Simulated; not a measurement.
# C8H24Ge3: the cost of one run

Program: an electronic-structure code, Gaussian basis. Level of theory: the settings change from run to run. These are calculated values, not measurements.

4 further runs of the same task are left out: 4 that didn't finish.

### 1 The geometry

An earlier r2SCAN-D4/def2-SVP relaxation fixed the geometry.

SMILES `[CH3][Ge]([CH3])([CH3])[Ge]([CH3])([CH3])[Ge]([CH3])([CH3])[CH3]`, 35 atoms, charge 0, spin multiplicity 1.

Atoms are counted from 1 here; the program's logs count them from 0.

Bond lengths: C1–Ge2 1.967 Å, C1–H12 1.102 Å, C1–H13 1.101 Å, C1–H14 1.101 Å, Ge2–C3 1.966 Å, Ge2–C4 1.967 Å, Ge2–Ge5 2.430 Å, C3–H15 1.101 Å, C3–H16 1.101 Å, C3–H17 1.102 Å, C4–H18 1.101 Å, C4–H19 1.101 Å, C4–H20 1.102 Å, Ge5–C6 1.975 Å, Ge5–C7 1.975 Å, Ge5–Ge8 2.430 Å, C6–H21 1.101 Å, C6–H22 1.102 Å and more. Angles: Ge2–C1–H12 110.3°, Ge2–C1–H13 110.9°, Ge2–C1–H14 111.1°, H12–C1–H13 108.1°, H12–C1–H14 108.2°, H13–C1–H14 108.1°, C1–Ge2–C3 108.3°, C1–Ge2–C4 108.2°, C1–Ge2–Ge5 110.5°, C3–Ge2–C4 108.3°, C3–Ge2–Ge5 110.3°, C4–Ge2–Ge5 111.2°, Ge2–C3–H15 111.0°, Ge2–C3–H16 110.9°, Ge2–C3–H17 110.2°, H15–C3–H16 108.2°, H15–C3–H17 108.3°, H16–C3–H17 108.2° and more.

### 2 BLYP/def2-mTZVP

Set apart from the defaults: atoms shaken by 0.08 Å, density fitting with cc-pVTZ-jkfit, the search for lower states set to light.

File in.yaml:

```yaml
crystal:
  periodic: [false, false, false]
  atoms:
    - {symbol: C, position_ang: [1.861398, -0.779978, 1.973225]}
    - {symbol: Ge, position_ang: [2.098615, 0.026274, 0.172591]}
    - {symbol: C, position_ang: [2.510014, -1.603636, -1.101494]}
    - {symbol: C, position_ang: [3.533879, 1.075338, 0.092887]}
    - {symbol: Ge, position_ang: [-0.153692, 0.836834, -0.373771]}
    - {symbol: C, position_ang: [-0.088368, 2.801655, 0.311305]}
    - {symbol: C, position_ang: [-0.026215, 1.199646, -2.605608]}
    - {symbol: Ge, position_ang: [-1.941677, -0.347417, 0.261830]}
    - {symbol: C, position_ang: [-1.665106, -2.311759, -0.339368]}
    - {symbol: C, position_ang: [-3.598432, 0.150021, -0.695377]}
    - {symbol: C, position_ang: [-2.157961, -0.324862, 2.209507]}
    - {symbol: H, position_ang: [2.712463, -1.254294, 2.300261]}
    - {symbol: H, position_ang: [1.235960, -1.675126, 2.302988]}
    - {symbol: H, position_ang: [1.622793, 0.076675, 2.860707]}
    - {symbol: H, position_ang: [1.644850, -2.155236, -1.068236]}
    - {symbol: H, position_ang: [2.508769, -1.225573, -2.067555]}
    - {symbol: H, position_ang: [3.294761, -2.142036, -0.796905]}
    - {symbol: H, position_ang: [3.592230, 1.678077, -0.923529]}
    - {symbol: H, position_ang: [3.294699, 2.075760, 0.648884]}
    - {symbol: H, position_ang: [4.456485, 0.612561, 0.340397]}
    - {symbol: H, position_ang: [-0.244945, 2.663920, 1.474913]}
    - {symbol: H, position_ang: [0.638683, 3.220956, -0.032230]}
    - {symbol: H, position_ang: [-1.216584, 3.207942, 0.109313]}
    - {symbol: H, position_ang: [-0.048856, 0.319898, -2.966855]}
    - {symbol: H, position_ang: [0.819232, 1.820530, -2.809773]}
    - {symbol: H, position_ang: [-1.039301, 1.630002, -2.774809]}
    - {symbol: H, position_ang: [-0.822989, -2.849220, 0.445957]}
    - {symbol: H, position_ang: [-2.447422, -3.065212, 0.003549]}
    - {symbol: H, position_ang: [-1.545466, -2.483642, -1.231724]}
    - {symbol: H, position_ang: [-3.694800, 1.073390, -0.562114]}
    - {symbol: H, position_ang: [-4.578922, -0.518497, -0.399832]}
    - {symbol: H, position_ang: [-3.500983, -0.171964, -1.823512]}
    - {symbol: H, position_ang: [-1.405617, -0.576211, 2.676563]}
    - {symbol: H, position_ang: [-3.055430, -1.072635, 2.272940]}
    - {symbol: H, position_ang: [-2.572819, 0.671865, 2.296464]}
basis:
  gaussian: {orbitals: def2-mTZVP, fitting: {mean_field: cc-pVTZ-jkfit}}
hamiltonian: {xc: {name: BLYP}}
scf: {lower_state_search: light}
output: {forces: true}
```

Command:

```
$ dft run in.yaml --threads 4 --pin off --events-out ev --progress --plain --max-ram 6963MiB
```

**Question.** How long does this run take on 4 threads of Arm Neoverse V1, shared host, and how much memory does it need?

About 13 s, with a peak of 1.1 GiB.
